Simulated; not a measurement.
This script for a geometry optimisation of CH5F2SbSi, SMILES [F][Sb]([F])[CH2][SiH3] with the Python package of the program (0.2.0) holds a mistake.

`ch5f2sbsi.py`
```python
'''Geometry optimisation of CH5F2SbSi.'''

import itertools

import dft as az
from ase.data import atomic_numbers, covalent_radii
import numpy as np
import pandas as pd

GEOMETRY = '''
F    -2.00330    0.39400    1.50570
Sb   -0.41520    1.53020    1.17540
F     0.28210    1.09030    2.96860
C     0.69020   -0.13770    0.28020
Si   -0.04270   -0.44690   -1.45500
H     1.70220    0.08530    0.22840
H     0.47810   -1.05310    0.90510
H    -1.44590   -0.71260   -1.37270
H     0.17870    0.77910   -2.21350
H     0.65900   -1.57990   -2.01930
'''

mol = az.Crystal.molecule()
for line in GEOMETRY.strip().splitlines():
    symbol, *xyz = line.split()
    mol = mol.atom(symbol, [float(v) for v in xyz])

calc = (
    mol.calculation()
    .basis(gaussian='def2-SVP')
    .functional('HF')
    .charge(0.5)
)
symbols = [site.symbol for site in mol.cartesian_sites]
start = np.array([site.position_ang for site in mol.cartesian_sites], dtype=float)
data = calc.relax(force_tolerance=0.01, max_steps=30).run(threads=1).report
end = np.array(data['positions_ang'])

print('reference energy %16.6f eV' % data['reference_energy_ev'])
print('total energy     %16.6f eV' % data['free_energy_ev'])
print('occupied orbitals outside the frozen core (up, down):', data['n_occupied'], ' frozen:', data['n_frozen'], ' virtual:', data['n_virtual'])

# pairs closer than 1.2 times the sum of covalent radii, before or after
radius = [covalent_radii[atomic_numbers[s]] for s in symbols]
span = lambda where, i, j: np.linalg.norm(where[i] - where[j])
bonded = [(i, j) for i, j in itertools.combinations(range(len(symbols)), 2) if min(span(start, i, j), span(end, i, j)) < 1.2 * (radius[i] + radius[j])]
print('pair        before    after (A)')
for i, j in bonded:
    print(f'{symbols[i]}{i}-{symbols[j]}{j}'.ljust(10), f'{span(start, i, j):8.4f} {span(end, i, j):8.4f}')

charges = data['charge_distribution']
table = pd.DataFrame({'atom': symbols, 'mulliken': charges['mulliken_charges_e'], 'lowdin': charges['lowdin_charges_e']})
print(table.round(3).to_string())
print('dipole (e A):', np.round(charges['dipole_moment_e_ang'], 4) + 0.0)
with open('ch5f2sbsi_opt.xyz', 'w') as handle:
    handle.write(f'{len(symbols)}\nrelaxed CH5F2SbSi\n')
    handle.writelines(f'{s:2s} {x:11.6f} {y:11.6f} {z:11.6f}\n' for s, (x, y, z) in zip(symbols, end))
```

`python ch5f2sbsi.py` gives:
```text
Traceback (most recent call last):
  File "ch5f2sbsi.py", line 36, in <module>
    data = calc.relax(force_tolerance=0.01, max_steps=30).run(threads=1).report
           ~~~~~~~~~~~~~~~~~~~~~~~~~~~~~~~~~~~~~~~~~~~~~~~~~~^^^^^^^^^^^
  ...
dft.RefusalError: invalid value for `total_charge`: a molecule in open space takes a whole number
```
(Library frames cut from the traceback.)

Why does it end like this?

The fault: a molecule's charge must be whole. The cap on steps that the faulty run carried goes too. Mended:

```diff
--- before
+++ after
@@ -31,3 +31,2 @@
     .functional('HF')
-    .charge(0.5)
 )
@@ -35,3 +34,3 @@
 start = np.array([site.position_ang for site in mol.cartesian_sites], dtype=float)
-data = calc.relax(force_tolerance=0.01, max_steps=30).run(threads=1).report
+data = calc.relax(force_tolerance=0.01).run(threads=1).report
 end = np.array(data['positions_ang'])
```

After the fix:

Output of `python ch5f2sbsi.py`:
```text
reference energy    -20887.465002 eV
total energy        -20887.465002 eV
occupied orbitals outside the frozen core (up, down): [33, 33]  frozen: 0  virtual: [78, 78]
pair        before    after (A)
F0-Sb1       1.9804   1.9182
Sb1-F2       1.9737   1.9120
Sb1-C3       2.1921   2.1426
C3-Si4       1.9088   1.9020
C3-H5        1.0376   1.0939
C3-H6        1.1285   1.0947
Si4-H7       1.4305   1.4763
Si4-H8       1.4586   1.4791
Si4-H9       1.4472   1.4846
  atom  mulliken  lowdin
0    F    -0.577  -0.287
1   Sb     1.361   0.732
2    F    -0.581  -0.291
3    C    -0.722  -0.336
4   Si     0.710   0.444
5    H     0.099   0.013
6    H     0.118   0.024
7    H    -0.120  -0.092
8    H    -0.138  -0.101
9    H    -0.149  -0.107
dipole (e A): [ 0.8031  0.2802 -0.0119]
```

File `ch5f2sbsi_opt.xyz` afterwards:
```text
10
relaxed CH5F2SbSi
F    -1.584105    1.635821    0.605344
Sb   -0.009818    1.366412    1.667604
F    -0.782617   -0.052203    2.690426
C     0.902064    0.027691    0.265029
Si   -0.171347   -0.546406   -1.196432
H     1.819035    0.489987   -0.111871
H     1.195893   -0.846117    0.855387
H    -1.415742   -1.179133   -0.716356
H    -0.478581    0.596137   -2.084099
H     0.608418   -1.543488   -1.972132
```

Reading the output:
- Total energies depend on the basis set; only differences at equal settings carry meaning.
- The end point is the stationary point reached from this start; no frequency run checks that it is a minimum, and the basis set is modest.
- def2 sets replace the cores of elements past krypton by effective core potentials.
- The Löwdin charges here are taken after orthogonalising the functions within each atom; they differ from plain Löwdin charges, and their signs can be unphysical.
- Run time: 2.3 min on 1 thread of Arm Neoverse V1 (shared host), peak memory 0.37 GiB.
